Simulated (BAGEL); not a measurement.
**CH5ClOSi (SMILES C[SiH](O)Cl) at HF/6-31G(d) (density fitting with qzvpp-jkfit, spherical functions)**

What is the energy change on altering one bond length of CH5ClOSi at HF/6-31G* (density fitting with qzvpp-jkfit, spherical functions)? 

The calculation is run with BAGEL 1.2.2.

2 further runs of the same task are left out: 2 set aside as unsound or not needed.

### Step 1. The system as given

The species is CH5ClOSi (9 atoms), meant as a singlet with charge 0. As SMILES, `C[SiH](O)Cl`. Geometry: relaxed at PBE0-D4/def2-TZVP. This is one conformer, not always the lowest.

Bond lengths: C1–Si2 1.852 Å, Si2–O3 1.636 Å, Si2–Cl4 2.066 Å, C1–H5 1.092 Å, C1–H6 1.093 Å, C1–H7 1.093 Å, Si2–H8 1.477 Å, O3–H9 0.958 Å. Some angles: C1–Si2–O3 113.3°, C1–Si2–Cl4 107.5°, O3–Si2–Cl4 109.8°, C1–Si2–H8 112.9°, O3–Si2–H8 105.4°, Cl4–Si2–H8 107.8°, Si2–C1–H5 110.4°, Si2–C1–H6 110.2°, Si2–C1–H7 111.1°, Si2–O3–H9 118.5°.

### Step 2. A single-point energy at HF/6-31G(d) (density fitting with qzvpp-jkfit, spherical functions)

Contents of job.json:

```json
{ "bagel": [

{
  "title": "molecule",
  "basis": "6-31gs.json",
  "df_basis": "qzvpp-jkfit",
  "angstrom": true,
  "geometry": [
    { "atom": "C", "xyz": [   -0.641500,    0.901700,   -0.409300 ] },
    { "atom": "Si", "xyz": [    0.027400,   -0.687800,    0.266100 ] },
    { "atom": "O", "xyz": [    1.352500,   -0.484900,    1.204600 ] },
    { "atom": "Cl", "xyz": [    0.486800,   -1.901400,   -1.341000 ] },
    { "atom": "H", "xyz": [   -1.541000,    0.716400,   -1.000900 ] },
    { "atom": "H", "xyz": [   -0.897100,    1.581200,    0.407800 ] },
    { "atom": "H", "xyz": [    0.090600,    1.394200,   -1.054100 ] },
    { "atom": "H", "xyz": [   -0.945300,   -1.408100,    1.111900 ] },
    { "atom": "H", "xyz": [    2.156100,   -0.157700,    0.797700 ] }
  ]
},
{
  "title": "hf"
},
{
  "title": "print",
  "file": "orbitals.molden",
  "orbitals": true
}

]}
```

The basis set 6-31G* is read from a file made from the Basis Set Exchange's data (not shown).

On the command line:

```bash
BAGEL_NUM_THREADS=1 BAGEL job.json > job.out
```

What it wrote:

```text
* using 1 threads per process

  ===============================================================
  ===============================================================

  *** Geometry ***

  { "atom" : "C", "xyz" : [     -1.212259,      1.703966,     -0.773465 ] },
  { "atom" : "Si", "xyz" : [      0.051778,     -1.299754,      0.502856 ] },
  { "atom" : "O", "xyz" : [      2.555855,     -0.916328,      2.276364 ] },
  { "atom" : "Cl", "xyz" : [      0.919919,     -3.593125,     -2.534123 ] },
  { "atom" : "H", "xyz" : [     -2.912068,      1.353800,     -1.891427 ] },
  { "atom" : "H", "xyz" : [     -1.695273,      2.988035,      0.770630 ] },
  { "atom" : "H", "xyz" : [      0.171209,      2.634656,     -1.991960 ] },
  { "atom" : "H", "xyz" : [     -1.786358,     -2.660923,      2.101186 ] },
  { "atom" : "H", "xyz" : [      4.074438,     -0.298010,      1.507435 ] },

  Number of auxiliary basis functions:      498

  Since a DF basis is specified, we compute 2- and 3-index integrals:
    o Being stored without compression. Storage requirement is 0.022 GB

  Number of basis functions:       74
  Number of electrons      :       50

    * METHOD: MOLECULE                             0.26

  *** RHF ***

  === Nuclear Repulsion ===
   224.2007675682

      * DIIS with orbital gradients will be used.

  === RHF iteration (6-31gs.json) ===
      0       -863.95350510          0.02036268           0.08
      1       -864.08628696          0.01184598           0.07
      2       -864.14181756          0.00163720           0.07
      3       -864.14320533          0.00044625           0.07
      4       -864.14333057          0.00007034           0.07
      5       -864.14333450          0.00001624           0.08
      6       -864.14333478          0.00000560           0.07
      7       -864.14333481          0.00000137           0.07
      8       -864.14333481          0.00000042           0.07
      9       -864.14333481          0.00000017           0.07
     10       -864.14333481          0.00000006           0.07
     11       -864.14333481          0.00000002           0.08
     12       -864.14333481          0.00000000           0.07
    * SCF iteration converged.

    * Permanent dipole moment:
           (   -0.034710,    -0.930992,    -0.016386) a.u.

    * METHOD: HF                                   1.14

    * METHOD: PRINT                                0.01

  ===============================================================
```

It took 1.6 s on 1 thread of Arm Neoverse V1, shared host; peak memory 0.11 GiB.

### Step 3. The distorted shape, same level

Contents of input.json:

```json
{ "bagel" : [

{
  "title" : "molecule",
  "basis" : "6-31gs.json",
  "df_basis" : "qzvpp-jkfit",
  "angstrom" : true,
  "geometry" : [
    { "atom" : "C", "xyz" : [   -1.007579,    0.655430,   -0.086874 ] },
    { "atom" : "Si", "xyz" : [   -0.338679,   -0.934070,    0.588526 ] },
    { "atom" : "O", "xyz" : [    0.986421,   -0.731170,    1.527026 ] },
    { "atom" : "Cl", "xyz" : [    0.120721,   -2.147670,   -1.018574 ] },
    { "atom" : "H", "xyz" : [   -1.907079,    0.470130,   -0.678474 ] },
    { "atom" : "H", "xyz" : [   -1.263179,    1.334930,    0.730226 ] },
    { "atom" : "H", "xyz" : [    0.090600,    1.394200,   -1.054100 ] },
    { "atom" : "H", "xyz" : [   -1.311379,   -1.654370,    1.434326 ] },
    { "atom" : "H", "xyz" : [    1.790021,   -0.403970,    1.120126 ] }
  ]
},
{ "title" : "hf" },
{ "title" : "print", "file" : "orbitals.molden", "orbitals" : true }

]}
```

The basis set 6-31G* is read from a file made from the Basis Set Exchange's data (not shown).

On the command line:

```bash
BAGEL_NUM_THREADS=1 BAGEL input.json > input.out
```

What it wrote:

```text
* using 1 threads per process

  ===============================================================
  ===============================================================

  *** Geometry ***

  { "atom" : "C", "xyz" : [     -1.904048,      1.238583,     -0.164168 ] },
  { "atom" : "Si", "xyz" : [     -0.640011,     -1.765136,      1.112153 ] },
  { "atom" : "O", "xyz" : [      1.864066,     -1.381711,      2.885661 ] },
  { "atom" : "Cl", "xyz" : [      0.228130,     -4.058508,     -1.924826 ] },
  { "atom" : "H", "xyz" : [     -3.603857,      0.888417,     -1.282130 ] },
  { "atom" : "H", "xyz" : [     -2.387062,      2.522652,      1.379927 ] },
  { "atom" : "H", "xyz" : [      0.171209,      2.634656,     -1.991960 ] },
  { "atom" : "H", "xyz" : [     -2.478147,     -3.126306,      2.710483 ] },
  { "atom" : "H", "xyz" : [      3.382649,     -0.763393,      2.116731 ] },

  Number of auxiliary basis functions:      498

  Since a DF basis is specified, we compute 2- and 3-index integrals:
    o Being stored without compression. Storage requirement is 0.022 GB

  Number of basis functions:       74
  Number of electrons      :       50

    * METHOD: MOLECULE                             0.26

  *** RHF ***

  === Nuclear Repulsion ===
   222.3907930588

      * DIIS with orbital gradients will be used.

  === RHF iteration (6-31gs.json) ===
      0       -863.86797844          0.02020832           0.08
      1       -864.00073492          0.01190612           0.07
      2       -864.05725887          0.00165814           0.07
      3       -864.05888966          0.00046738           0.07
      4       -864.05903642          0.00009255           0.07
      5       -864.05904472          0.00002873           0.07
      6       -864.05904562          0.00001136           0.07
      7       -864.05904577          0.00000221           0.07
      8       -864.05904577          0.00000076           0.07
      9       -864.05904577          0.00000031           0.07
     10       -864.05904577          0.00000008           0.07
     11       -864.05904577          0.00000003           0.07
     12       -864.05904577          0.00000001           0.07
    * SCF iteration converged.

    * Permanent dipole moment:
           (    0.120365,    -0.811059,    -0.154319) a.u.

    * METHOD: HF                                   1.14

    * METHOD: PRINT                                0.01

  ===============================================================
```

Run time: 1.6 s. Hardware: 1 thread of Arm Neoverse V1, shared host; peak memory 0.11 GiB.

### Step 4. Outcome

At HF/6-31G* (density fitting with qzvpp-jkfit, spherical functions):

```
                                                         quantity          value
                                        first shape: total energy  -864.14333 Eh
                                       first shape: dipole moment         2.37 D
                                         first shape: HOMO energy      -11.92 eV
                                         first shape: LUMO energy        4.56 eV
                                       first shape: HOMO–LUMO gap       16.48 eV
                                    distorted shape: total energy  -864.05905 Eh
                                   distorted shape: dipole moment         2.12 D
                                     distorted shape: HOMO energy      -11.79 eV
                                     distorted shape: LUMO energy        3.06 eV
                                   distorted shape: HOMO–LUMO gap       14.86 eV
energy change with the C1–H7 bond stretched from 1.093 to 1.639 Å       2.294 eV
```

**Reading.** With the C1–H7 bond stretched from 1.093 to 1.639 Å the energy rises by 2.29 eV (221 kJ/mol). The first shape isn't relaxed at this level, so the change isn't measured from a minimum.
